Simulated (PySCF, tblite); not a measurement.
# C4H5F3SeSi: geometry, infrared bands and NMR shifts

Wanted: the infrared bands and NMR shifts of C4H5F3SeSi (`C=C1[SiH2][Se][C@@H]1C(F)(F)F`), by calculation.

Programs: tblite 0.8.0 and PySCF 2.14.0, with density-fitted response routines of our own. Each step states its level of theory. These are calculated values for one molecule in the gas phase, unless marked as measured. Atoms count from 0, in the outputs and in this text.

## (1) The starting structure

14 atoms, charge 0, multiplicity 1; geometry from: force field or distance geometry start.

Bonds of the start (Å): C0–C1 1.34, C1–Si2 1.87, Si2–Se3 2.23, Se3–C4 1.89, C4–C5 1.50, C5–F6 1.39, C5–F7 1.39, C5–F8 1.39, C4–C1 1.51, C0–H9 1.12, C0–H10 1.07, Si2–H11 1.47, Si2–H12 1.46, C4–H13 1.10.

## (2) Optimising the geometry with GFN2-xTB

Job settings and geometry (Å):

```
{"job": {"kind": "relax", "xc": "GFN2-xTB", "basis": "xTB"}, "charge": 0, "multiplicity": 1}
C     -0.998400     1.441200    -0.057300
C     -0.657600     0.145400    -0.087900
Si    -1.656800    -1.325000     0.498900
Se     0.420300    -2.103300     0.313300
C      0.651500    -0.444500    -0.565700
C      1.866900     0.268300    -0.036800
F      1.928100     0.221900     1.352000
F      2.977000    -0.366800    -0.570500
F      1.941600     1.585800    -0.465700
H     -2.004200     1.720300     0.341700
H     -0.348800     2.214300    -0.414500
H     -2.178900    -1.176000     1.859700
H     -2.617400    -1.714300    -0.523400
H      0.676000    -0.467800    -1.665900
```

Launch:

```sh
$ OMP_NUM_THREADS=1 python probes_run.py task.json out
```

One launch serves the whole session: the jobs run in the order shown.

What it wrote:

```text
step      E/eV     max force
  0    -821.48217    2.902
  1    -821.77113    1.841
  2    -821.89258    1.174
  3    -821.93075    0.396
  4    -821.94676    0.341
  5    -821.95732    0.285
  6    -821.96556    0.243
  7    -821.97354    0.306
  8    -821.98022    0.266
  9    -821.98484    0.172
 10    -821.98748    0.140
 11    -821.98943    0.118
 12    -821.99151    0.133
 13    -821.99385    0.133
 14    -821.99602    0.163
 15    -821.99778    0.139
 16    -821.99938    0.119
 17    -822.00103    0.131
 18    -822.00255    0.100
 19    -822.00385    0.123
 20    -822.00502    0.129
 21    -822.00620    0.104
 22    -822.00736    0.088
 23    -822.00847    0.082
 24    -822.00965    0.101
 25    -822.01098    0.116
 26    -822.01220    0.085
 27    -822.01304    0.073
 28    -822.01368    0.078
 29    -822.01445    0.103
 30    -822.01575    0.151
 31    -822.01783    0.185
 32    -822.02067    0.178
 33    -822.02373    0.131
 34    -822.02594    0.100
 35    -822.02700    0.072
 36    -822.02760    0.072
 37    -822.02802    0.047
 38    -822.02831    0.052
 39    -822.02852    0.041
 40    -822.02875    0.049
 41    -822.02895    0.048
 42    -822.02926    0.049
 43    -822.02957    0.049
 44    -822.02987    0.044
 45    -822.03013    0.052
 46    -822.03036    0.043
 47    -822.03057    0.038
 48    -822.03074    0.041
 49    -822.03086    0.036
 50    -822.03099    0.033
 51    -822.03115    0.041
 52    -822.03134    0.048
 53    -822.03153    0.035
 54    -822.03168    0.033
 55    -822.03183    0.040
 56    -822.03201    0.038
 57    -822.03223    0.042
 58    -822.03249    0.048
 59    -822.03280    0.050
 60    -822.03324    0.054
 61    -822.03392    0.070
 62    -822.03480    0.068
 63    -822.03571    0.080
 64    -822.03653    0.084
 65    -822.03734    0.083
 66    -822.03836    0.115
 67    -822.03951    0.100
 68    -822.04039    0.133
 69    -822.04144    0.088
 70    -822.04241    0.103
 71    -822.04348    0.140
 72    -822.04537    0.129
 73    -822.04691    0.083
 74    -822.04759    0.067
 75    -822.04798    0.057
 76    -822.04837    0.070
 77    -822.04873    0.047
 78    -822.04905    0.018
 79    -822.04908    0.013
 80    -822.04913    0.014
 81    -822.04916    0.013
 82    -822.04921    0.015
 83    -822.04924    0.015
 84    -822.04926    0.015
 85    -822.04929    0.011
 86    -822.04931    0.014
 87    -822.04934    0.015
 88    -822.04937    0.014
 89    -822.04939    0.012
 90    -822.04941    0.012
 91    -822.04943    0.011
 92    -822.04945    0.009
```

Relaxation path: (not every step is listed)

```
step  energy from step 0 (eV)  largest force (eV/Å)
   0                   0.0000                2.9017
   1                  -0.2890                1.8414
   2                  -0.4104                1.1738
   3                  -0.4486                0.3964
   4                  -0.4646                0.3413
   5                  -0.4751                0.2846
   6                  -0.4834                0.2426
   7                  -0.4914                0.3056
   8                  -0.4981                0.2664
  15                  -0.5156                0.1387
  22                  -0.5252                0.0875
  29                  -0.5323                0.1029
  36                  -0.5454                0.0716
  43                  -0.5474                0.0493
  50                  -0.5488                0.0333
  57                  -0.5501                0.0417
  64                  -0.5544                0.0836
  71                  -0.5613                0.1398
  78                  -0.5669                0.0185
  85                  -0.5671                0.0110
  87                  -0.5672                0.0151
  88                  -0.5672                0.0142
  89                  -0.5672                0.0121
  90                  -0.5672                0.0121
  91                  -0.5673                0.0108
  92                  -0.5673                0.0095
```

Close pairs (by a distance rule), those that changed most:

```
   bond  before (Å)  after (Å)  change (Å)
 Se3–C4       1.891      1.990      +0.099
Si2–Se3       2.226      2.314      +0.088
  C5–F6       1.391      1.341      -0.050
  C5–F7       1.386      1.339      -0.047
  C5–F8       1.388      1.346      -0.041
  C0–H9       1.117      1.077      -0.041
 C1–Si2       1.872      1.892      +0.020
  C0–C1       1.340      1.321      -0.019
```

The next job starts from the end point, and lists it.

## (3) Harmonic vibrations with GFN2-xTB

Job settings and geometry (Å):

```
{"job": {"kind": "ir", "xc": "GFN2-xTB", "basis": "xTB"}, "charge": 0, "multiplicity": 1}
C     -1.093056     1.502163    -0.338481
C     -0.703874     0.250837    -0.171152
Si    -1.493916    -1.271043     0.628107
Se     0.329928    -2.261504    -0.395524
C      0.597835    -0.311707    -0.692859
C      1.773463     0.148781     0.133883
F      1.578117    -0.038365     1.447743
F      2.903506    -0.493922    -0.185682
F      2.024552     1.461688    -0.025271
H     -2.031979     1.848973     0.058003
H     -0.495207     2.228522    -0.867989
H     -1.439439    -1.309493     2.085139
H     -2.767086    -1.675319     0.041195
H      0.816477    -0.080083    -1.739278
```

What it wrote:

```text
mode    cm-1     km/mol
  1      37.9      1.32
  2      50.7      0.61
  3     107.6      0.95
  4     132.1      3.31
  5     248.8      1.38
  6     277.7      2.44
  7     297.0      3.75
  8     326.9      1.21
  9     359.6     36.47
 10     398.1      4.44
 11     436.7      7.25
 12     463.9      3.16
 13     488.9     27.81
 14     509.8     10.02
 15     585.6    233.46
 16     592.1    166.24
 17     642.4     51.01
 18     712.0      2.12
 19     713.1     32.62
 20     738.8    259.52
 21     845.3     21.94
 22     924.4     29.14
 23     944.0      5.03
 24    1017.7    232.78
 25    1059.0    216.96
 26    1095.7     16.63
 27    1155.5     40.02
 28    1173.5    129.90
 29    1222.5     83.73
 30    1399.3      2.49
 31    1695.8      4.48
 32    2287.1    195.37
 33    2293.4    252.23
 34    2939.7      8.75
 35    3080.7     10.60
 36    3123.2     11.36
```

The strongest bands and the atoms that carry them (share of the mass-weighted mode):

```
cm⁻¹  km/mol                         atoms
 586   233.5            H11 36 %, H12 24 %
 592   166.2    H12 20 %, F7 13 %, C4 11 %
 739   259.5  H12 37 %, H11 37 %, Si2 13 %
1018   232.8    C5 52 %, H13 20 %, F8 15 %
1059   217.0              C5 70 %, F7 18 %
1174   129.9             C5 56 %, H13 25 %
2287   195.4                      H12 93 %
2293   252.2                      H11 92 %
```

## (4) Shielding tensors: PBE0/pcSseg-1

Same as in step 3 but for these lines:

```diff
@@ -1,2 +1,2 @@
-{"job": {"kind": "ir", "xc": "GFN2-xTB", "basis": "xTB"}, "charge": 0, "multiplicity": 1}
+{"job": {"kind": "nmr", "xc": "PBE0", "basis": "pcSseg-1"}, "charge": 0, "multiplicity": 1}
 C     -1.093056     1.502163    -0.338481
```

Level: GIAO PBE0/pcSseg-1 NMR shielding, non-relativistic, gas phase.

What it wrote:

```text
coarse grid: 62728 points
cycle   1  E = -3144.6832310772  dE =  3.866e-01  |g| = 1.093e+00  |ddm| = 3.755e+00
cycle   2  E = -3144.5510552488  dE =  1.322e-01  |g| = 1.360e+00  |ddm| = 1.250e+00
cycle   3  E = -3144.8259416400  dE = -2.749e-01  |g| = 2.001e-01  |ddm| = 8.326e-01
cycle   4  E = -3144.8306877614  dE = -4.746e-03  |g| = 8.373e-02  |ddm| = 2.104e-01
cycle   5  E = -3144.8321094846  dE = -1.422e-03  |g| = 2.786e-02  |ddm| = 9.993e-02
cycle   6  E = -3144.8322940063  dE = -1.845e-04  |g| = 5.059e-03  |ddm| = 2.763e-02
cycle   7  E = -3144.8323003274  dE = -6.321e-06  |g| = 1.724e-03  |ddm| = 6.576e-03
final grid: 131504 points
cycle   8  E = -3144.8322119698  dE =  7.830e-07  |g| = 2.440e-03  |ddm| = 4.962e-03
cycle   9  E = -3144.8322100488  dE =  1.921e-06  |g| = 3.673e-03  |ddm| = 6.335e-03
cycle  10  E = -3144.8322135643  dE = -3.515e-06  |g| = 2.460e-04  |ddm| = 3.680e-03
cycle  11  E = -3144.8322135726  dE = -8.341e-09  |g| = 4.859e-05  |ddm| = 2.074e-04
cycle  12  E = -3144.8322135731  dE = -4.948e-10  |g| = 9.568e-06  |ddm| = 4.733e-05
converged SCF energy = -3144.8322135731

GIAO shielding tensors (ppm)
atom      isotropic    diamagn.    paramagn.     s11        s22        s33       span
  0 C       46.155     252.306    -206.150    -66.345     50.554    154.257    220.603
  1 C       38.459     260.905    -222.446    -61.492     44.135    132.733    194.225
  2 Si     375.574     878.972    -503.398    327.509    380.873    418.339     90.830
  3 Se    1866.215    3000.718   -1134.502   1390.077   1628.814   2579.755   1189.679
  4 C      128.257     249.259    -121.002    110.554    130.990    143.227     32.673
  5 C       50.895     243.017    -192.122     44.140     52.516     56.029     11.889
  6 F      265.181     475.426    -210.244    187.149    262.885    345.509    158.360
  7 F      251.361     471.403    -220.042    174.314    244.565    335.203    160.889
  8 F      260.154     474.412    -214.258    175.112    262.893    342.456    167.344
  9 H       25.900      29.655      -3.755     22.459     25.076     30.165      7.706
 10 H       25.533      30.585      -5.051     20.864     24.918     30.819      9.954
 11 H       25.928      27.973      -2.045     22.311     24.037     31.437      9.126
 12 H       26.130      27.801      -1.671     22.444     23.681     32.265      9.821
 13 H       27.282      30.950      -3.668     23.339     26.444     32.062      8.723
```

Wall time 77 s (1 thread of Arm Neoverse N1, shared host); peak memory 1 GiB.

Shifts follow as δ = σ(reference) − σ, with reference shieldings (ppm) from runs at the same level and on the same kind of geometry: ¹H TMS 31.72, ¹³C TMS 186.9, ²⁹Si TMS 349.2, ¹⁹F CFCl3 170.9, ⁷⁷Se Me2Se 1758. The references are single molecules in the gas phase, so shifts against H2O, NH3, PH3, H3PO4 or CFCl3 are not on the usual liquid scales and can be off by tens of ppm. Atoms listed in one row are averaged.

```
     atoms                                                  environment  σ (ppm)  δ (ppm)
        C1                              fully substituted alkene carbon     38.5    148.5
        C0                                         terminal =CH2 carbon     46.2    140.8
        C5                                                   CF3 carbon     50.9    136.0
        C4                                  allylic sp3 CH bonded to Se    128.3     58.7
       H10                           hydrogen on a terminal =CH2 carbon    25.53     6.18
        H9                           hydrogen on a terminal =CH2 carbon    25.90     5.82
       H11  hydrogen on a silicon bonded to C, Se, in a 4-membered ring    25.93     5.79
       H12  hydrogen on a silicon bonded to C, Se, in a 4-membered ring    26.13     5.59
       H13                   hydrogen on an allylic sp3 CH bonded to Se    27.28     4.44
       Si2           silicon bonded to C, Se, 2 H, in a 4-membered ring    375.6    -26.4
       Se3               selenium bonded to C, Si, in a 4-membered ring     1866     -108
F6, F7, F8                                      fluorine of a CF3 group    258.9    -88.0
```

The run also stored atomic charges by several schemes (e):

```
     atoms  Mulliken    IAO  Hirshfeld  ESP fit
        C0     -0.01  -0.28      -0.08    -0.26
        C1     -0.48  -0.26      -0.10    -0.15
       Si2      0.73   0.65       0.31     0.55
       Se3     -0.25  -0.10      -0.05    -0.14
        C4     -0.40  -0.25      -0.07    -0.54
        C5      0.91   0.80       0.25     0.62
F6, F7, F8     -0.27  -0.28      -0.09    -0.18
```

Mayer bond orders: C0–C1 1.97, C1–Si2 0.87, Si2–Se3 0.94, Se3–C4 1.04, C4–C5 0.90, C5–F6 1.00, C5–F7 1.01, C5–F8 0.99, C4–C1 0.92.

Ring of atoms C1, Si2, Se3, C4: NICS(0) -1.2, NICS(1) -1.4, NICS(1)zz 4.7 ppm (means of both faces).

## (5) Summary of results

```
                                                                 quantity                             value
                                strongest single infrared mode (GFN2-xTB)              739 cm⁻¹, 260 km/mol
                                             zero-point energy (GFN2-xTB)                     49.1 kcal/mol
                                   ¹³C shifts against TMS (PBE0/pcSseg-1)     148.5, 140.8, 136.0, 58.7 ppm
                                    ¹H shifts against TMS (PBE0/pcSseg-1)  6.18, 5.82, 5.79, 5.59, 4.44 ppm
                                  ²⁹Si shifts against TMS (PBE0/pcSseg-1)                         -26.4 ppm
                                ⁷⁷Se shifts against Me2Se (PBE0/pcSseg-1)                          -108 ppm
¹⁹F shifts against CFCl3 (PBE0/pcSseg-1, means over atoms taken as alike)                         -88.0 ppm
```

**Reading.** The optimisation took 92 steps and gained 0.567 eV; among the close pairs (by a distance rule), Se3–C4 changed most, from 1.891 to 1.990 Å. All 36 modes are real, so the xTB geometry is a minimum. The strongest single mode, at 739 cm⁻¹, moves mainly H12 and H11. GFN2-xTB is a fitted tight-binding method: band positions and strengths are rough. Its intensities can rank the bands wrongly. The most deshielded carbon is C1 (fully substituted alkene carbon), at 148.5 ppm: an sp2 carbon of a C=C bond. At PBE0/pcSseg-1: Shielding is most anisotropic at Se3 (span 1190 ppm, paramagnetic term -1135 ppm). Spin-orbit coupling is left out, which matters for shieldings and couplings at and beside the heavy atoms.
